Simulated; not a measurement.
# HfTeS: from a guess to a relaxed structure, part 2 of 3

Aim: relax a trial structure of HfTeS and see where it ends.

DFT PBE, scalar-relativistic, plane waves, PAW. Earlier steps stand in the parts before.

**3. Coarse relaxation**

Edit input.yaml of step 2 so:

```diff
@@ -25 +25,6 @@
   eigenvalues: true
+relax:
+  adjacent_minimum: "off"
+  f_tol: 0.04
+  max_steps: 70
+  cell: { stress_tol: 0.4 }
```

The run is started by

```console
$ dft run input.yaml --threads 1 --pin off --max-ram 2560MiB --backend cpu --events-out ev --progress --plain --runs-dir out
```

What it wrote:

```text
Warning: RAYON_NUM_THREADS=1 ignored (pool sized by the plan → 1); use --threads N
Engine: dft, x86_64-unknown-linux-gnu
Pseudopotentials: kind: paw
Pseudopotential: Hf, paw, valence charge 26, recommended cutoff 420 eV (normal), Hf.paw
Pseudopotential: Te, paw, valence charge 16, recommended cutoff 420 eV (normal), Te.paw
Pseudopotential: S, paw, valence charge 6, recommended cutoff 420 eV (normal), S.paw
Functional definition: PBE
  parameter kappa = 0.804
  parameter beta = 0.06672455060314922
  exchange = pbe_x(kappa = kappa, mu = beta*pi^2/3)
  correlation = pbe_c(beta = beta)
Crystal: 6 atoms, lattice volume = 186.581 Å³
Basis set: ecut = 420 eV, 3653 PW (Γ), exchange–correlation on 64×64×144 points (8 copies of the dense FFT grid, shifted against one another)
Bands: 58, of which v1, the nominal top of the filled ones, is band 48 counted from 1 (47 counted from 0)
Symmetry: 12 space group operations
Space group: P-3m1 (ITA 164), of the structure as read, at distance tolerance 5.7e-5 Å
k-points: 14 of 72
Non-local potential: Hf, projectors of the file, l = 0: 3, l = 1: 2, l = 2: 2, l = 3: 3
Non-local potential: Te, projectors of the file, l = 0: 2, l = 1: 2, l = 2: 2, l = 3: 2
Non-local potential: S, projectors of the file, l = 0: 2, l = 1: 2, l = 2: 2
PAW form: soft (Blöchl's): semilocal exchange-correlation on the pseudo side does not see the compensation charge
PAW one-centre angular grid: Hf, 590 points (default); XC on 64 Gauss nodes
PAW one-centre angular grid: Te, 590 points (default); XC on 64 Gauss nodes
PAW one-centre angular grid: S, 110 points (default); XC on 64 Gauss nodes
Initial density: superposition of atomic densities (neutral atoms: chi_scale 0, normalization atom), corrected by the library's trained network
Initial wavefunctions: pseudopotential atomic-orbital guess
Functional: x = pbe(κ = 0.804, μ = 0.2195149727645171), c = pbe(β = 0.06672455060314922)
SCF iter   1: F=—  HF=-47205.317738 eV  |F-HF|=—  |Δ(HF+E_count)|=         —  Δρ=6.45e-3  dr2=1.56e-1  ethr=1.77e-3  ⟨swp⟩=6.2  Hψ=2815  notcnv=0
preconditioner: auto → LDOS  [metal: Δε(μ)=0.090 eV  Ē_g=10.733 eV  σ=0.100 eV  W_gap=0.46  n_scr=50 (ndim 8)  ℏωp=21.1 eV  f_vac=0.108  D(μ)=8.31/eV (n_scr^D=56)  β→1.0]
SCF iter   2: F=—  HF=-47205.302323 eV  |F-HF|=—  |Δ(HF+E_count)|=   1.54e-2  Δρ=4.18e-3  dr2=6.05e-2  ethr=1.62e-4  ⟨swp⟩=2.0  Hψ=1426  notcnv=0  defer=42
SCF iter   3: F=—  HF=-47205.292907 eV  |F-HF|=—  |Δ(HF+E_count)|=   9.42e-3  Δρ=9.02e-4  dr2=4.19e-3  ethr=6.30e-5  ⟨swp⟩=2.0  Hψ=1158  notcnv=0  defer=42
SCF iter   4: F=—  HF=-47205.292712 eV  |F-HF|=—  |Δ(HF+E_count)|=   1.94e-4  Δρ=2.74e-4  dr2=4.16e-4  ethr=4.37e-6  ⟨swp⟩=2.0  Hψ=978  notcnv=0  defer=42
SCF iter   5: F=—  HF=-47205.292712 eV  |F-HF|=—  |Δ(HF+E_count)|=   4.23e-7  Δρ=1.59e-4  dr2=5.88e-5  ethr=4.34e-7  ⟨swp⟩=2.0  Hψ=1423  notcnv=0  defer=42
SCF iter   6: F=—  HF=-47205.292843 eV  |F-HF|=—  |Δ(HF+E_count)|=   1.31e-4  Δρ=5.40e-5  dr2=1.09e-5  ethr=6.13e-8  ⟨swp⟩=2.0  Hψ=1465  notcnv=0  defer=42
SCF iter   7: F=—  HF=-47205.292915 eV  |F-HF|=—  |Δ(HF+E_count)|=   7.20e-5  Δρ=2.34e-5  dr2=2.01e-6  ethr=1.14e-8  ⟨swp⟩=2.6  Hψ=1243  notcnv=0  defer=42
SCF iter   8: F=—  HF=-47205.292915 eV  |F-HF|=—  |Δ(HF+E_count)|=   2.09e-7  Δρ=1.00e-5  dr2=3.94e-7  ethr=2.09e-9  ⟨swp⟩=2.0  Hψ=1362  notcnv=0  defer=42
SCF iter   9: F=-47205.292915 eV  HF=-47205.292915 eV  |F-HF|=6.13e-9  |Δ(HF+E_count)|=   1.24e-8  Δρ=1.96e-6  dr2=1.25e-8  ethr=1.04e-10  ⟨swp⟩=10.4  Hψ=3183  notcnv=0
SCF 1 converged in 9 iterations: F = -47205.292915 eV  dr2 = 1.25e-8
relax step   1: F+E_penalty+E_count = -47205.29291476 eV  Δ(F+E_penalty+E_count) = +0.000e0 eV  max|allowed force component| = 3.318e0 eV/Å  Δτ_max = 0.0000 Å  P = -6.269 GPa  Ω = 186.581 Å³  (9 SCF iters, dr2 threshold 1.00e-7 eV, accepted)
Crystal: 6 atoms, lattice volume = 179.893 Å³
Basis set: ecut = 420 eV, 3497 PW (Γ), exchange–correlation on 64×64×144 points (8 copies of the dense FFT grid, shifted against one another)
Initial density: handed on by an earlier stage of this run
Initial wavefunctions: those handed on with the density
SCF iter   1: F=—  HF=-47207.946319 eV  |F-HF|=—  |Δ(HF+E_count)|=         —  Δρ=1.76e-2  dr2=4.67e0  ethr=3.10e-3  ⟨swp⟩=6.4  Hψ=2631  notcnv=0
preconditioner: auto → LDOS  [metal: Δε(μ)=0.045 eV  Ē_g=11.050 eV  σ=0.100 eV  W_gap=0.25  n_scr=50 (ndim 8)  ℏωp=21.4 eV  f_vac=0.112  D(μ)=3.12/eV (n_scr^D=22)  β→1.0]
SCF iter   2: F=—  HF=-47208.184709 eV  |F-HF|=—  |Δ(HF+E_count)|=   2.38e-1  Δρ=2.44e-2  dr2=7.86e0  ethr=3.10e-3  ⟨swp⟩=3.4  Hψ=1619  notcnv=0  defer=52
SCF iter   3: F=—  HF=-47207.503473 eV  |F-HF|=—  |Δ(HF+E_count)|=   6.81e-1  Δρ=6.51e-3  dr2=3.41e-1  ethr=3.10e-3  ⟨swp⟩=3.1  Hψ=1087  notcnv=0  defer=52
SCF iter   4: F=—  HF=-47207.470398 eV  |F-HF|=—  |Δ(HF+E_count)|=   3.31e-2  Δρ=1.32e-3  dr2=4.19e-3  ethr=3.55e-4  ⟨swp⟩=2.1  Hψ=1033  notcnv=0  defer=52
SCF iter   5: F=—  HF=-47207.470155 eV  |F-HF|=—  |Δ(HF+E_count)|=   2.43e-4  Δρ=5.65e-4  dr2=7.18e-4  ethr=4.37e-6  ⟨swp⟩=2.1  Hψ=1435  notcnv=0  defer=49
SCF iter   6: F=—  HF=-47207.469838 eV  |F-HF|=—  |Δ(HF+E_count)|=   3.17e-4  Δρ=2.02e-4  dr2=1.06e-4  ethr=7.48e-7  ⟨swp⟩=2.0  Hψ=1441  notcnv=0  defer=49
SCF iter   7: F=—  HF=-47207.469945 eV  |F-HF|=—  |Δ(HF+E_count)|=   1.07e-4  Δρ=8.23e-5  dr2=1.69e-5  ethr=1.11e-7  ⟨swp⟩=2.0  Hψ=1468  notcnv=0  defer=49
SCF iter   8: F=—  HF=-47207.469945 eV  |F-HF|=—  |Δ(HF+E_count)|=   4.52e-8  Δρ=2.66e-5  dr2=1.35e-6  ethr=1.76e-8  ⟨swp⟩=2.0  Hψ=1159  notcnv=0  defer=49
SCF iter   9: F=-47207.469946 eV  HF=-47207.469946 eV  |F-HF|=1.50e-8  |Δ(HF+E_count)|=   9.93e-7  Δρ=8.18e-6  dr2=1.33e-7  ethr=6.25e-10  ⟨swp⟩=11.8  Hψ=3668  notcnv=0
SCF 2 converged in 9 iterations: F = -47207.469946 eV  dr2 = 1.33e-7
relax step   2: F+E_penalty+E_count = -47207.46994629 eV  Δ(F+E_penalty+E_count) = -2.177e0 eV  max|allowed force component| = 3.666e0 eV/Å  Δτ_max = 0.1949 Å  P = -4.825 GPa  Ω = 179.893 Å³  energy of the carried Pulay correction = +8.171e-4 eV  (9 SCF iters, dr2 threshold 6.00e-7 eV, accepted)
Crystal: 6 atoms, lattice volume = 174.984 Å³
Basis set: ecut = 420 eV, 3447 PW (Γ), exchange–correlation on 64×64×144 points (8 copies of the dense FFT grid, shifted against one another)
iter 1 solved again at ethr=2.70e-3 eV; its pass at ethr=3.10e-3 eV (dr2=2.59e0 eV) is discarded
SCF iter   1: F=—  HF=-47209.527391 eV  |F-HF|=—  |Δ(HF+E_count)|=         —  Δρ=1.44e-2  dr2=2.60e0  ethr=2.70e-3  ⟨swp⟩=1.0  Hψ=4238  notcnv=0
preconditioner: auto → LDOS  [insulator: Δε(μ)=0.191 eV  Ē_g=11.189 eV  σ=0.100 eV  W_gap=0.67  n_scr=36 (ndim 8)  ℏωp=21.7 eV  f_vac=0.119  D(μ)=2.35/eV (n_scr^D=4)  ε∞_Penn≈4.8  β→1.0]
SCF iter   2: F=—  HF=-47210.459716 eV  |F-HF|=—  |Δ(HF+E_count)|=   9.32e-1  Δρ=3.02e-2  dr2=1.15e1  ethr=2.70e-3  ⟨swp⟩=4.0  Hψ=1707  notcnv=0  recentre
SCF iter   3: F=—  HF=-47209.230750 eV  |F-HF|=—  |Δ(HF+E_count)|=    1.23e0  Δρ=3.45e-3  dr2=1.17e-1  ethr=2.70e-3  ⟨swp⟩=3.2  Hψ=1301  notcnv=0  defer=38
SCF iter   4: F=—  HF=-47209.219936 eV  |F-HF|=—  |Δ(HF+E_count)|=   1.08e-2  Δρ=1.17e-3  dr2=3.00e-3  ethr=1.22e-4  ⟨swp⟩=2.0  Hψ=940  notcnv=0  defer=38
SCF iter   5: F=—  HF=-47209.218988 eV  |F-HF|=—  |Δ(HF+E_count)|=   9.48e-4  Δρ=4.38e-4  dr2=3.76e-4  ethr=3.13e-6  ⟨swp⟩=2.0  Hψ=1390  notcnv=0  defer=38
SCF iter   6: F=—  HF=-47209.219080 eV  |F-HF|=—  |Δ(HF+E_count)|=   9.16e-5  Δρ=1.78e-4  dr2=8.61e-5  ethr=3.92e-7  ⟨swp⟩=2.0  Hψ=1437  notcnv=0  defer=38
SCF iter   7: F=—  HF=-47209.219053 eV  |F-HF|=—  |Δ(HF+E_count)|=   2.70e-5  Δρ=6.15e-5  dr2=2.14e-5  ethr=8.97e-8  ⟨swp⟩=2.0  Hψ=1449  notcnv=0  defer=38
SCF iter   8: F=—  HF=-47209.219053 eV  |F-HF|=—  |Δ(HF+E_count)|=   1.86e-7  Δρ=2.04e-5  dr2=1.35e-6  ethr=2.23e-8  ⟨swp⟩=2.1  Hψ=935  notcnv=0  defer=38
SCF iter   9: F=—  HF=-47209.219053 eV  |F-HF|=—  |Δ(HF+E_count)|=   2.50e-8  Δρ=1.10e-5  dr2=8.00e-7  ethr=6.25e-10  ⟨swp⟩=11.6  Hψ=3692  notcnv=0
SCF iter  10: F=-47209.219053 eV  HF=-47209.219053 eV  |F-HF|=6.99e-9  |Δ(HF+E_count)|=   6.50e-8  Δρ=2.85e-6  dr2=2.03e-8  ethr=6.25e-10  ⟨swp⟩=4.0  Hψ=2727  notcnv=0
SCF 3 converged in 10 iterations: F = -47209.219053 eV  dr2 = 2.03e-8
relax step   3: F+E_penalty+E_count = -47209.21905280 eV  Δ(F+E_penalty+E_count) = -1.749e0 eV  max|allowed force component| = 3.098e0 eV/Å  Δτ_max = 0.1951 Å  P = -3.165 GPa  Ω = 174.984 Å³  energy of the carried Pulay correction = +1.436e-3 eV  (10 SCF iters, dr2 threshold 6.00e-7 eV, accepted)
[... from here on, the SCF cycles and remarks between the steps are left out ...]
relax step   4: F+E_penalty+E_count = -47210.39507794 eV  Δ(F+E_penalty+E_count) = -1.176e0 eV  max|allowed force component| = 2.527e0 eV/Å  Δτ_max = 0.1949 Å  P = -2.128 GPa  Ω = 170.982 Å³  energy of the carried Pulay correction = +1.953e-3 eV  (8 SCF iters, dr2 threshold 6.00e-7 eV, accepted)
relax step   5: F+E_penalty+E_count = -47211.32091053 eV  Δ(F+E_penalty+E_count) = -9.258e-1 eV  max|allowed force component| = 2.115e0 eV/Å  Δτ_max = 0.1949 Å  P = -1.881 GPa  Ω = 167.475 Å³  energy of the carried Pulay correction = +2.416e-3 eV  (7 SCF iters, dr2 threshold 6.00e-7 eV, accepted)
relax step   6: F+E_penalty+E_count = -47212.07649994 eV  Δ(F+E_penalty+E_count) = -7.556e-1 eV  max|allowed force component| = 1.537e0 eV/Å  Δτ_max = 0.1949 Å  P = -1.133 GPa  Ω = 163.761 Å³  energy of the carried Pulay correction = +2.916e-3 eV  (8 SCF iters, dr2 threshold 6.00e-7 eV, accepted)
relax step   7: F+E_penalty+E_count = -47212.44423849 eV  Δ(F+E_penalty+E_count) = -3.677e-1 eV  max|allowed force component| = 8.053e-1 eV/Å  Δτ_max = 0.1950 Å  P = +0.818 GPa  Ω = 161.527 Å³  energy of the carried Pulay correction = +3.223e-3 eV  (8 SCF iters, dr2 threshold 6.00e-7 eV, accepted)
relax step   8: F+E_penalty+E_count = -47212.61817667 eV  Δ(F+E_penalty+E_count) = -1.739e-1 eV  max|allowed force component| = 5.918e-1 eV/Å  Δτ_max = 0.1190 Å  P = -0.235 GPa  Ω = 166.972 Å³  energy of the carried Pulay correction = +2.483e-3 eV  (8 SCF iters, dr2 threshold 6.00e-7 eV, accepted)
relax step   9: F+E_penalty+E_count = -47212.86049153 eV  Δ(F+E_penalty+E_count) = -2.423e-1 eV  max|allowed force component| = 2.309e-1 eV/Å  Δτ_max = 0.1507 Å  P = -0.546 GPa  Ω = 171.970 Å³  energy of the carried Pulay correction = +1.824e-3 eV  (8 SCF iters, dr2 threshold 6.00e-7 eV, accepted)
relax step  10: F+E_penalty+E_count = -47213.08373891 eV  Δ(F+E_penalty+E_count) = -2.232e-1 eV  max|allowed force component| = 5.427e-1 eV/Å  Δτ_max = 0.0992 Å  P = -0.479 GPa  Ω = 170.097 Å³  energy of the carried Pulay correction = +2.069e-3 eV  (8 SCF iters, dr2 threshold 6.00e-7 eV, accepted)
relax step  11: F+E_penalty+E_count = -47213.19746505 eV  Δ(F+E_penalty+E_count) = -1.137e-1 eV  max|allowed force component| = 4.350e-1 eV/Å  Δτ_max = 0.0404 Å  P = +0.486 GPa  Ω = 165.646 Å³  energy of the carried Pulay correction = +2.661e-3 eV  (8 SCF iters, dr2 threshold 6.00e-7 eV, accepted)
relax step  12: F+E_penalty+E_count = -47213.22866963 eV  Δ(F+E_penalty+E_count) = -3.120e-2 eV  max|allowed force component| = 2.023e-1 eV/Å  Δτ_max = 0.0706 Å  P = +0.045 GPa  Ω = 169.562 Å³  energy of the carried Pulay correction = +2.140e-3 eV  (8 SCF iters, dr2 threshold 6.00e-7 eV, accepted)
relax step  13: F+E_penalty+E_count = -47213.23356934 eV  Δ(F+E_penalty+E_count) = -4.900e-3 eV  max|allowed force component| = 1.957e-1 eV/Å  Δτ_max = 0.0909 Å  P = +0.217 GPa  Ω = 174.010 Å³  energy of the carried Pulay correction = +1.561e-3 eV  (9 SCF iters, dr2 threshold 6.00e-7 eV, accepted)
relax step  14: F+E_penalty+E_count = -47213.23918922 eV  Δ(F+E_penalty+E_count) = -5.620e-3 eV  max|allowed force component| = 1.768e-2 eV/Å  Δτ_max = 0.0243 Å  P = -0.063 GPa  Ω = 175.021 Å³  energy of the carried Pulay correction = +1.431e-3 eV  (6 SCF iters, dr2 threshold 6.00e-7 eV, accepted)
Basis set: ecut = 420 eV, 3375 PW (Γ), exchange–correlation on 60×60×160 points (8 copies of the dense FFT grid, shifted against one another)
Initial wavefunctions: pseudopotential atomic-orbital guess (no wavefunctions were taken with the density)
iter 1 solved again at ethr=3.43e-7 eV; its pass at ethr=3.10e-3 eV (dr2=3.29e-4 eV) is discarded
SCF iter   1: F=—  HF=-47213.239485 eV  |F-HF|=—  |Δ(HF+E_count)|=         —  Δρ=2.16e-4  dr2=6.20e-6  ethr=3.43e-7  ⟨swp⟩=4.0  Hψ=5030  notcnv=0
preconditioner: auto → Resta (q_TF=auto, 2.468 Å⁻¹)  ε∞=4.5  [insulator: Δε(μ)=0.369 eV  Ē_g=11.559 eV  σ=0.100 eV  W_gap=0.99  n_scr=50 (ndim 8)  ℏωp=21.7 eV  f_vac=0.179  D(μ)=0.04/eV (n_scr^D=0)  ε∞_Penn≈4.5]
SCF iter   2: F=—  HF=-47213.240825 eV  |F-HF|=—  |Δ(HF+E_count)|=   1.34e-3  Δρ=1.28e-4  dr2=7.31e-6  ethr=6.46e-9  ⟨swp⟩=3.0  Hψ=1855  notcnv=0
SCF iter   3: F=—  HF=-47213.241300 eV  |F-HF|=—  |Δ(HF+E_count)|=   4.74e-4  Δρ=6.42e-5  dr2=1.15e-6  ethr=6.46e-9  ⟨swp⟩=2.4  Hψ=1489  notcnv=0
SCF iter   4: F=—  HF=-47213.241493 eV  |F-HF|=—  |Δ(HF+E_count)|=   1.93e-4  Δρ=1.90e-5  dr2=3.15e-7  ethr=1.20e-9  ⟨swp⟩=2.6  Hψ=1223  notcnv=0
SCF iter   5: F=—  HF=-47213.241508 eV  |F-HF|=—  |Δ(HF+E_count)|=   1.53e-5  Δρ=4.01e-6  dr2=2.05e-8  ethr=3.28e-10  ⟨swp⟩=3.0  Hψ=1551  notcnv=0
SCF iter   6: F=—  HF=-47213.241509 eV  |F-HF|=—  |Δ(HF+E_count)|=   3.26e-7  Δρ=1.40e-6  dr2=5.04e-9  ethr=2.13e-11  ⟨swp⟩=2.2  Hψ=1487  notcnv=0
SCF iter   7: F=-47213.241509 eV  HF=-47213.241509 eV  |F-HF|=5.09e-10  |Δ(HF+E_count)|=   1.73e-8  Δρ=3.62e-7  dr2=4.60e-10  ethr=4.00e-12  ⟨swp⟩=6.0  Hψ=3039  notcnv=0
SCF 15 converged in 7 iterations: F = -47213.241509 eV  dr2 = 4.60e-10
relax step  15: F+E_penalty+E_count = -47213.24150873 eV  Δ(F+E_penalty+E_count) = -2.320e-3 eV  max|allowed force component| = 1.766e-2 eV/Å  Δτ_max = 0.0000 Å  P = -0.026 GPa  Ω = 175.021 Å³  stress off target by 3.90e-2 GPa  SCF on the basis re-selected at this cell (its energy is not comparable with the rows above)  (7 SCF iters)
basis re-selected at this cell: Δ(F+E_penalty+E_count) = -2.320e-3 eV, ΔP = +0.036 GPa vs the last step (what re-selecting the basis moved, of the pressure what is left beyond the Pulay correction that the steps carried, after the strain that the cell walked since its last selection, with what the two solves' SCF thresholds leave and, on support functions, any second-order correction that the steps lacked; it is no measure of the basis error at this ecutwfc). The dense FFT grid was sized anew with the basis: this SCF ran on 30×30×80 points, the steps before it on 32×32×72, so part of this shift can come from that change (see relax.cell in the input reference). This SCF's stress stands 3.90e-2 GPa from its target on what of the cell is left free (relax.cell.stress_tol is 4.00e-1 GPa) and its largest allowed force component is 1.77e-2 eV/Å (relax.f_tol is 4.00e-2 eV/Å): within both
SCF converged after 7 iterations
Free energy (F): -47213.241509 eV
Harris-Foulkes:  -47213.241509 eV  (|F-HF|=5.09e-10)
Internal energy: -47213.241321 eV  (E = F + TS)
E sigma→0 (E₀):  -47213.241415 eV
Entropy (-TS):   -0.000187 eV (-0.031 meV/atom)
Fermi energy:    9.165870 eV
--- Per-component energies (eV) ---
  E_band       = -1005.422367
  E_kinetic    = 1416.054647
  E_local      = -22102.958663  (includes V_loc(G=0)·N_el)
  E_nonlocal   = -3052.246174
  E_hartree    = 10782.322939
  E_xc         = -1041.623231
  E_vxc        = -913.994263  (∫ρ·V_xc dr)
  E_paw        = -24377.732461  (= ΣΔE_a)
  E_vpaw       = 2083.074773  (= ΣTr[D̂ρ^β])
  E_aug_tail   = -0.000359  (compensation charges beyond the density's cutoff)
  E_ewald      = -8837.058020
  E_smearing   = -0.000187  (= −TS)
  E_closure    = 0.000000  (closes the sum)
  Σ components = -47213.241509   (vs F -47213.241509, Δ=0.00e0)
--- Forces (eV/Å), atoms counted from 1 ---
  atom   1  Hf     0.00000000     0.00000000     0.01061954
  atom   2  Hf     0.00000000    -0.00000000    -0.01061954
  atom   3  Te     0.00000000    -0.00000000    -0.01765577
  atom   4  Te    -0.00000000     0.00000000     0.01765577
  atom   5  S     -0.00000000    -0.00000000     0.01194483
  atom   6  S      0.00000000     0.00000000    -0.01194483
  max |Σ_I F_I| component: 1.39e-17 eV/Å
--- Stress (GPa, compression-positive) ---
       -0.039028       0.000000       0.000000
        0.000000      -0.039028      -0.000000
        0.000000      -0.000000      -0.001415
  P = ⅓ Tr σ = -0.0265 GPa (-0.265 kbar)
--- Band table (eV; the first three rows and the last of 14) ---
  k-point 0: bands = ["-53.9086", "-53.9084", "-26.7714", "-26.7714", "-26.7714", "-26.7714", "-26.7454", "-26.7454", "-26.7454", "-26.7454", "-26.7314", "-26.7311", "-22.5392", "-22.5392", "-22.5370", "-22.5370", "-22.4971", "-22.4759", "-5.5458", "-4.1390", "-3.8916", "-3.8899", "-3.8860", "-3.8860", "-3.8697", "-3.8697", "-3.8686", "-3.8686", "-3.8518", "-3.8517", "-3.8517", "-3.8486", "-3.8486", "-3.5379", "-1.5579", "-1.3812", "3.6626", "4.2392", "4.2392", "5.2640", "5.2640", "5.5214", "7.2366", "8.3969", "8.8531", "8.8531", "8.9650", "8.9650", "9.7972", "9.7972", "10.3927", "10.3927", "10.7653", "11.4826", "13.0148", "13.2435", "13.5588", "13.5588"]
  k-point 1: bands = ["-53.9086", "-53.9084", "-26.7714", "-26.7714", "-26.7714", "-26.7714", "-26.7454", "-26.7454", "-26.7454", "-26.7454", "-26.7314", "-26.7311", "-22.5392", "-22.5392", "-22.5370", "-22.5370", "-22.4971", "-22.4759", "-5.5456", "-4.1392", "-3.8916", "-3.8899", "-3.8860", "-3.8860", "-3.8697", "-3.8697", "-3.8686", "-3.8686", "-3.8518", "-3.8517", "-3.8517", "-3.8486", "-3.8486", "-3.5393", "-1.5121", "-1.4274", "3.7007", "4.2390", "4.2390", "5.2645", "5.2645", "5.3625", "7.7583", "8.0086", "8.8316", "8.8316", "8.9869", "8.9869", "9.7925", "9.7925", "10.3997", "10.3997", "10.5655", "11.6156", "13.0702", "13.5928", "13.5928", "13.6308"]
  k-point 2: bands = ["-53.9084", "-53.9082", "-26.7714", "-26.7714", "-26.7706", "-26.7706", "-26.7457", "-26.7456", "-26.7456", "-26.7455", "-26.7310", "-26.7308", "-22.5530", "-22.5512", "-22.5423", "-22.5399", "-22.4928", "-22.4743", "-5.3665", "-4.1069", "-3.8935", "-3.8907", "-3.8881", "-3.8881", "-3.8686", "-3.8681", "-3.8676", "-3.8668", "-3.8530", "-3.8524", "-3.8518", "-3.8487", "-3.8450", "-3.4988", "-1.4458", "-1.3612", "3.7216", "3.8689", "4.2087", "4.9572", "5.5198", "5.9031", "7.4071", "7.7294", "7.8423", "8.2164", "8.6151", "8.6693", "9.9824", "10.2357", "10.2609", "10.9853", "11.0794", "12.1498", "12.6552", "13.1428", "13.2330", "13.7508"]
  k-point 13: bands = ["-53.9075", "-53.9075", "-26.7699", "-26.7699", "-26.7691", "-26.7691", "-26.7467", "-26.7467", "-26.7459", "-26.7459", "-26.7297", "-26.7295", "-22.5795", "-22.5795", "-22.5742", "-22.5706", "-22.4736", "-22.4736", "-4.2905", "-4.2905", "-3.8987", "-3.8987", "-3.8948", "-3.8948", "-3.8687", "-3.8682", "-3.8562", "-3.8562", "-3.8548", "-3.8521", "-3.8517", "-3.8517", "-3.7752", "-3.7752", "-0.8791", "-0.8410", "3.2770", "3.4469", "3.4469", "5.6282", "5.6282", "5.8853", "6.7328", "6.7328", "7.0756", "7.0756", "7.2158", "7.2996", "10.4141", "10.5657", "11.2294", "11.2294", "11.9848", "11.9848", "12.5629", "12.5629", "13.5711", "13.8460"]
--- Relaxed structure (14 steps of the walk, 14 accepted, 1 SCFs on fresh bases) ---
  F+E_penalty+E_count = -47213.24150873 eV   max|allowed force component| = 1.766e-2 eV/Å   (the final SCF, on the basis selected at the relaxed cell)
  cell:  # Å, volume = 175.0212 Å³
    - [4.116500664347518, 7.182888494116877e-33, 2.528806714425013e-17]
    - [-2.058250332173759, 3.5649941500204694, -1.2644033572125068e-17]
    - [5.875038172729448e-17, 3.957769815002716e-33, 11.926242969633892]
  atoms:
    - { symbol: Hf, position: [0.3333333333333333, 0.6666666666666666, 0.6576622042280044] }
    - { symbol: Hf, position: [0.6666666666666666, 0.3333333333333333, 0.3423377957719954] }
    - { symbol: Te, position: [-6.628282218782573e-18, 5.2533476423645346e-33, 0.8082625446704051] }
    - { symbol: Te, position: [6.6282822187825725e-18, -4.9926762389244815e-33, 0.19173745532959463] }
    - { symbol: S, position: [0.33333333333333337, 0.6666666666666666, 0.42551795586977337] }
    - { symbol: S, position: [0.6666666666666666, 0.3333333333333333, 0.5744820441302266] }
```

Wall time 4.3 min (1 thread of Intel Xeon at 2.50GHz (Skylake/Cascade Lake), shared host); peak memory 0.55 GiB.

Step by step:

```
step  energy from step 1 (eV/cell)  largest force component (eV/Å)  pressure (GPa)  volume (Å³)
   1                        0.0000                          3.3176           -6.27       186.58
   2                       -2.1770                          3.6659           -4.82       179.89
   3                       -3.9261                          3.0984           -3.16       174.98
   4                       -5.1022                          2.5271           -2.13       170.98
   5                       -6.0280                          2.1149           -1.88       167.48
   6                       -6.7836                          1.5369           -1.13       163.76
   7                       -7.1513                          0.8053            0.82       161.53
   8                       -7.3253                          0.5918           -0.24       166.97
   9                       -7.5676                          0.2309           -0.55       171.97
  10                       -7.7908                          0.5427           -0.48       170.10
  11                       -7.9045                          0.4350            0.49       165.65
  12                       -7.9358                          0.2023            0.05       169.56
  13                       -7.9407                          0.1957            0.22       174.01
  14                       -7.9463                          0.0177           -0.06       175.02
  15                       -7.9486                          0.0177           -0.03       175.02
```

Step 1 is the start. Step 15 repeats the geometry before it on a plane-wave basis chosen anew for that cell, so its energy need not be comparable with the rows above.

|  | before | after | change |
| --- | --- | --- | --- |
| a (Å) | 4.526 | 4.117 | -9.1 % |
| b (Å) | 4.526 | 4.117 | -9.1 % |
| c (Å) | 10.516 | 11.926 | +13.4 % |
| volume (Å³/atom) | 31.10 | 29.17 | -6.2 % |
| shortest distance (Å) | 2.774 | 2.575 | -7.2 % |
| space group (0.01 Å) | P-3m1 | P-3m1 | same |

Forces and stress were held to the start's 12 operations: a distortion of lower symmetry was not tested.

(Continued in part 3 of 3.)
